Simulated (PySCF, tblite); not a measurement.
# C2H8BF2NSi: geometry, infrared bands and NMR shifts

What infrared bands and NMR shifts should C2H8BF2NSi (`CN(C)[SiH2]B(F)F`) show?

Computed with tblite 0.8.0 and PySCF 2.14.0, with density-fitted response routines of our own, on a single molecule in the gas phase. Atoms are numbered from 0 throughout.

## Step 1: The molecule as given

15 atoms, charge 0, multiplicity 1; geometry from: force field or distance geometry start.

Bonds of the start (Å): C0–N1 1.42, N1–C2 1.43, N1–Si3 1.80, Si3–B4 1.94, B4–F5 1.45, B4–F6 1.44, C0–H7 1.12, C0–H8 1.12, C0–H9 1.13, C2–H10 1.11, C2–H11 1.11, C2–H12 1.12, Si3–H13 1.47, Si3–H14 1.46.

## Step 2: Optimising the geometry with GFN2-xTB

The job: settings as JSON, then the geometry in Å.

```
{"job": {"kind": "relax", "xc": "GFN2-xTB", "basis": "xTB"}, "charge": 0, "multiplicity": 1}
C     -0.810500     1.215600     0.721600
N     -0.354000    -0.118300     0.521300
C     -1.364200    -1.111100     0.349700
Si     0.676800    -0.111700    -0.953600
B      2.497300    -0.109500    -0.292500
F      3.346000     0.991100    -0.721200
F      2.916500    -1.074200     0.690200
H     -1.024500     1.726900    -0.248800
H      0.017900     1.812000     1.176200
H     -1.722500     1.283900     1.385300
H     -0.869900    -2.044000    -0.005200
H     -1.917800    -1.386600     1.274500
H     -2.102400    -0.847600    -0.455300
H      0.353300    -1.306700    -1.743100
H      0.353600     1.088300    -1.721000
```

On the command line:

```
OMP_NUM_THREADS=1 python probes_run.py task.json out
```

One launch serves the whole session: the jobs run in the order shown.

What it wrote:

```text
step      E/eV     max force
  0    -646.67287    3.640
  1    -647.18668    2.392
  2    -647.38961    2.341
  3    -647.47805    0.953
  4    -647.57666    1.024
  5    -647.60990    0.952
  6    -647.66949    0.459
  7    -647.70402    0.765
  8    -647.76911    0.893
  9    -647.80079    0.627
 10    -647.82043    0.341
 11    -647.83632    0.393
 12    -647.84887    0.382
 13    -647.85982    0.411
 14    -647.86937    0.243
 15    -647.87668    0.280
 16    -647.88463    0.296
 17    -647.89127    0.216
 18    -647.89550    0.160
 19    -647.89909    0.147
 20    -647.90200    0.168
 21    -647.90394    0.128
 22    -647.90516    0.080
 23    -647.90609    0.080
 24    -647.90737    0.168
 25    -647.90982    0.266
 26    -647.91416    0.328
 27    -647.92004    0.288
 28    -647.92599    0.248
 29    -647.93237    0.259
 30    -647.93868    0.263
 31    -647.94454    0.298
 32    -647.94936    0.198
 33    -647.95273    0.176
 34    -647.95580    0.300
 35    -647.96032    0.208
 36    -647.97185    0.193
 37    -647.97834    0.162
 38    -647.98395    0.212
 39    -647.98636    0.245
 40    -647.99360    0.189
 41    -648.00038    0.147
 42    -648.00437    0.125
 43    -648.00629    0.109
 44    -648.00832    0.110
 45    -648.01001    0.092
 46    -648.01134    0.080
 47    -648.01236    0.078
 48    -648.01332    0.080
 49    -648.01460    0.100
 50    -648.01621    0.096
 51    -648.01774    0.097
 52    -648.01906    0.087
 53    -648.02014    0.084
 54    -648.02110    0.076
 55    -648.02216    0.090
 56    -648.02354    0.111
 57    -648.02530    0.108
 58    -648.02738    0.115
 59    -648.02972    0.125
 60    -648.03204    0.106
 61    -648.03423    0.125
 62    -648.03621    0.138
 63    -648.03825    0.122
 64    -648.04012    0.119
 65    -648.04183    0.091
 66    -648.04345    0.101
 67    -648.04484    0.094
 68    -648.04605    0.092
 69    -648.04735    0.103
 70    -648.04900    0.114
 71    -648.05158    0.148
 72    -648.05478    0.165
 73    -648.05829    0.262
 74    -648.06164    0.166
 75    -648.06701    0.157
 76    -648.06948    0.123
 77    -648.07101    0.187
 78    -648.07319    0.115
 79    -648.07416    0.095
 80    -648.07559    0.080
 81    -648.07622    0.070
 82    -648.07676    0.057
 83    -648.07731    0.054
 84    -648.07799    0.066
 85    -648.07863    0.064
 86    -648.07915    0.064
 87    -648.07966    0.078
 88    -648.08059    0.095
 89    -648.08221    0.077
 90    -648.08433    0.095
 91    -648.08604    0.088
 92    -648.08720    0.137
 93    -648.08815    0.083
 94    -648.08936    0.082
 95    -648.09073    0.079
 96    -648.09191    0.080
 97    -648.09281    0.071
 98    -648.09342    0.058
 99    -648.09395    0.059
100    -648.09477    0.065
101    -648.09547    0.063
102    -648.09608    0.064
103    -648.09660    0.069
104    -648.09706    0.065
105    -648.09742    0.046
106    -648.09769    0.028
107    -648.09788    0.026
108    -648.09799    0.022
109    -648.09809    0.029
110    -648.09815    0.024
111    -648.09820    0.018
112    -648.09825    0.016
113    -648.09829    0.013
114    -648.09832    0.016
115    -648.09836    0.017
116    -648.09842    0.018
117    -648.09849    0.022
118    -648.09856    0.021
119    -648.09861    0.019
120    -648.09864    0.018
121    -648.09867    0.015
122    -648.09871    0.018
123    -648.09875    0.025
124    -648.09879    0.019
125    -648.09881    0.013
126    -648.09882    0.009
```

Relaxation path: (not every step is listed)

```
step  energy from step 0 (eV)  largest force (eV/Å)
   0                   0.0000                3.6403
   1                  -0.5138                2.3921
   2                  -0.7167                2.3410
   3                  -0.8052                0.9527
   4                  -0.9038                1.0238
   5                  -0.9370                0.9518
   6                  -0.9966                0.4593
   7                  -1.0312                0.7655
   8                  -1.0962                0.8928
  19                  -1.2262                0.1473
  30                  -1.2658                0.2629
  41                  -1.3275                0.1468
  52                  -1.3462                0.0867
  63                  -1.3654                0.1220
  74                  -1.3888                0.1662
  85                  -1.4058                0.0641
  96                  -1.4190                0.0804
 107                  -1.4250                0.0265
 118                  -1.4257                0.0210
 121                  -1.4258                0.0146
 122                  -1.4258                0.0183
 123                  -1.4259                0.0248
 124                  -1.4259                0.0194
 125                  -1.4259                0.0130
 126                  -1.4260                0.0092
```

Distances of close pairs at the start and the end, largest changes first:

```
  bond  before (Å)  after (Å)  change (Å)
 B4–F5       1.454      1.322      -0.132
 B4–F6       1.439      1.321      -0.118
N1–Si3       1.799      1.722      -0.078
Si3–B4       1.937      1.978      +0.041
 C0–H9       1.130      1.094      -0.036
 C0–H8       1.117      1.088      -0.029
C2–H10       1.114      1.085      -0.029
C2–H12       1.124      1.096      -0.028
```

The end geometry stands in the next job.

## Step 3: Harmonic vibrations with GFN2-xTB

The job: settings as JSON, then the geometry in Å.

```
{"job": {"kind": "ir", "xc": "GFN2-xTB", "basis": "xTB"}, "charge": 0, "multiplicity": 1}
C     -0.565748     0.920459     1.040247
N     -0.473532    -0.209504     0.145773
C     -1.747258    -0.857173    -0.047008
Si     0.808483    -0.436296    -0.980637
B      2.436446     0.422816    -0.257233
F      3.176368     1.273556    -0.948290
F      2.959911     0.189603     0.933473
H     -1.225688     1.700483     0.642425
H      0.419938     1.352020     1.203269
H     -0.968687     0.595567     2.004059
H     -1.613107    -1.736837    -0.668200
H     -2.161663    -1.162650     0.917245
H     -2.469076    -0.193623    -0.535988
H      0.920152    -1.899538    -1.124592
H      0.499046     0.049106    -2.346456
```

What it wrote:

```text
mode    cm-1     km/mol
  1     -16.3      0.10
  2      53.6      0.41
  3      84.7      1.16
  4     137.7      2.96
  5     188.2      0.10
  6     200.7      2.45
  7     265.1      5.09
  8     272.2      2.12
  9     347.2     31.46
 10     395.6      4.92
 11     410.2     63.29
 12     518.1     53.86
 13     580.9      9.03
 14     582.6     22.61
 15     684.0     21.55
 16     758.2    285.86
 17     839.2    230.77
 18    1038.1     94.91
 19    1055.1      1.47
 20    1086.2      0.76
 21    1122.1      2.15
 22    1203.6     42.24
 23    1211.9    309.77
 24    1235.9    184.07
 25    1306.3     63.93
 26    1416.2      0.07
 27    1428.3      0.10
 28    1477.5      1.78
 29    1487.1      5.37
 30    1496.8      7.63
 31    1508.4      4.53
 32    2106.9    439.99
 33    2178.2    247.47
 34    2901.3     54.81
 35    2909.6     59.64
 36    2950.2     28.33
 37    2957.4     72.42
 38    3018.4     37.55
 39    3055.0     27.65
```

Which atoms move in the most intense modes:

| cm⁻¹ | km/mol | atoms |
| --- | --- | --- |
| 758 | 285.9 | H13 32 %, H14 28 %, Si3 26 % |
| 839 | 230.8 | H14 48 %, H13 47 % |
| 1038 | 94.9 | H8 21 %, H10 18 %, N1 17 %, C2 16 % |
| 1212 | 309.8 | B4 68 %, F5 18 %, F6 10 % |
| 1236 | 184.1 | B4 69 %, F6 18 %, F5 11 % |
| 2107 | 440.0 | H14 89 % |
| 2178 | 247.5 | H13 90 % |
| 2957 | 72.4 | H11 79 % |

## Step 4: Shielding tensors: PBE0/pcSseg-1

Same as in step 3 but for these lines:

```diff
@@ -1,2 +1,2 @@
-{"job": {"kind": "ir", "xc": "GFN2-xTB", "basis": "xTB"}, "charge": 0, "multiplicity": 1}
+{"job": {"kind": "nmr", "xc": "PBE0", "basis": "pcSseg-1"}, "charge": 0, "multiplicity": 1}
 C     -0.565748     0.920459     1.040247
```

Level: GIAO PBE0/pcSseg-1 NMR shielding, non-relativistic, gas phase.

What it wrote:

```text
coarse grid: 13080 points
cycle   1  E = -649.2402019374  dE =  6.493e-01  |g| = 6.668e-01  |ddm| = 3.347e+00
cycle   2  E = -649.1574574378  dE =  8.274e-02  |g| = 9.933e-01  |ddm| = 1.055e+00
cycle   3  E = -649.3190698699  dE = -1.616e-01  |g| = 4.600e-02  |ddm| = 6.527e-01
cycle   4  E = -649.3193421941  dE = -2.723e-04  |g| = 2.812e-02  |ddm| = 4.844e-02
cycle   5  E = -649.3194895340  dE = -1.473e-04  |g| = 7.681e-03  |ddm| = 2.387e-02
cycle   6  E = -649.3194996849  dE = -1.015e-05  |g| = 2.148e-03  |ddm| = 7.964e-03
cycle   7  E = -649.3195007412  dE = -1.056e-06  |g| = 3.497e-04  |ddm| = 2.276e-03
final grid: 122728 points
cycle   8  E = -649.3661852740  dE = -5.455e-05  |g| = 7.398e-03  |ddm| = 2.035e-02
cycle   9  E = -649.3661784933  dE =  6.781e-06  |g| = 9.116e-03  |ddm| = 1.506e-02
cycle  10  E = -649.3661977952  dE = -1.930e-05  |g| = 1.165e-03  |ddm| = 9.036e-03
cycle  11  E = -649.3661980621  dE = -2.669e-07  |g| = 2.462e-04  |ddm| = 1.067e-03
cycle  12  E = -649.3661980735  dE = -1.143e-08  |g| = 5.432e-05  |ddm| = 1.866e-04
cycle  13  E = -649.3661980741  dE = -5.916e-10  |g| = 2.246e-05  |ddm| = 6.633e-05
converged SCF energy = -649.3661980741

GIAO shielding tensors (ppm)
atom      isotropic    diamagn.    paramagn.     s11        s22        s33       span
  0 C      141.978     246.331    -104.352    119.378    123.228    183.329     63.950
  1 N      264.998     327.967     -62.970    227.646    265.344    302.003     74.357
  2 C      144.230     244.320    -100.090    121.188    125.479    186.024     64.836
  3 Si     400.122     882.281    -482.158    349.706    359.369    491.292    141.586
  4 B       70.989     197.245    -126.256     43.390     83.257     86.319     42.929
  5 F      183.650     466.650    -283.000    -41.977    251.273    341.655    383.633
  6 F      196.021     469.332    -273.312    -20.095    259.219    348.938    369.033
  7 H       29.137      30.253      -1.116     25.173     26.636     35.601     10.429
  8 H       29.248      31.934      -2.687     24.102     29.347     34.294     10.193
  9 H       29.052      30.220      -1.168     25.183     26.378     35.595     10.412
 10 H       28.991      29.903      -0.912     24.398     27.294     35.280     10.883
 11 H       29.194      29.281      -0.086     24.838     26.700     36.044     11.206
 12 H       29.213      29.132       0.081     24.891     26.943     35.807     10.916
 13 H       26.848      30.192      -3.344     23.533     25.263     31.748      8.215
 14 H       26.877      29.929      -3.051     23.434     24.793     32.405      8.971
```

It took 65 s on 1 thread of AMD EPYC, shared host; peak memory 0.74 GiB.

Shifts follow as δ = σ(reference) − σ, with reference shieldings (ppm) from runs at the same level and on the same kind of geometry: 1H TMS 31.72, 13C TMS 186.9, 29Si TMS 349.2, 19F CFCl3 170.9, 15N NH3 267.7, 11B BF3·OEt2 100.1. The references are single molecules in the gas phase, so shifts against H2O, NH3, PH3, H3PO4 or CFCl3 are not on the usual liquid scales and can be off by tens of ppm. Atoms listed in one row are averaged.

```
                    atoms                              environment  σ (ppm)  δ (ppm)  δ scaled to CDCl3
                   C0, C2                methyl carbon bonded to N    143.1     43.8               40.9
                 H13, H14     hydrogen on a silicon bonded to B, N    26.86     4.85                  –
H7, H8, H9, H10, H11, H12  hydrogen on a methyl carbon bonded to N    29.14     2.58               2.54
                       N1               nitrogen bonded to 2 C, Si    265.0      2.7                  –
                      Si3              silicon bonded to B, N, 2 H    400.1    -51.0                  –
                       B4                  boron bonded to 2 F, Si     71.0     29.1                  –
                   F5, F6                     fluorine bonded to B    189.8    -18.9                  –
```

The scaled column applies a straight-line fit of computed shieldings to shifts measured in CDCl3, and one for carbons that bear F (root-mean-square error 0.16 ppm for H, 1.9 ppm for C).

The run also stored atomic charges by several schemes (e):

```csv
atoms,Mulliken,IAO,Hirshfeld,ESP fit
"C0, C2",-0.07,-0.29,-0.07,-0.44
N1,-0.80,-0.50,-0.18,-0.12
Si3,0.56,0.70,0.30,0.13
B4,0.46,0.48,0.23,0.65
"F5, F6",-0.28,-0.30,-0.14,-0.29
```

Mayer bond orders: C0–N1 0.96, N1–C2 0.96, N1–Si3 0.99, Si3–B4 0.94, B4–F5 1.12, B4–F6 1.10.

## Step 5: Outcome

| quantity | value |
| --- | --- |
| strongest single infrared mode (GFN2-xTB) | 2107 cm⁻¹, 440 km/mol |
| zero-point energy (GFN2-xTB) | 66.4 kcal/mol |
| 13C shifts against TMS (PBE0/pcSseg-1, means over atoms taken as alike) | 43.8 ppm |
| 1H shifts against TMS (PBE0/pcSseg-1, means over atoms taken as alike) | 4.85, 2.58 ppm |
| 15N shifts against NH3 (PBE0/pcSseg-1) | 2.7 ppm |
| 29Si shifts against TMS (PBE0/pcSseg-1) | -51.0 ppm |
| 11B shifts against BF3·OEt2 (PBE0/pcSseg-1) | 29.1 ppm |
| 19F shifts against CFCl3 (PBE0/pcSseg-1, means over atoms taken as alike) | -18.9 ppm |

Over 126 steps the energy fell by 1.426 eV; of the close pairs, B4–F5 changed most, 1.454 to 1.322 Å. The lowest mode is slightly imaginary (16i cm⁻¹), a soft motion within the noise of the Hessian, so the minimum is not strictly shown. The strongest single mode, at 2107 cm⁻¹, moves mainly H14. Unscaled tight-binding wavenumbers are off by several per cent, some by more. Its intensities can rank the bands wrongly. At PBE0/pcSseg-1: The widest tensor belongs to F5, F6: span 376 ppm, with a paramagnetic part of -278 ppm.
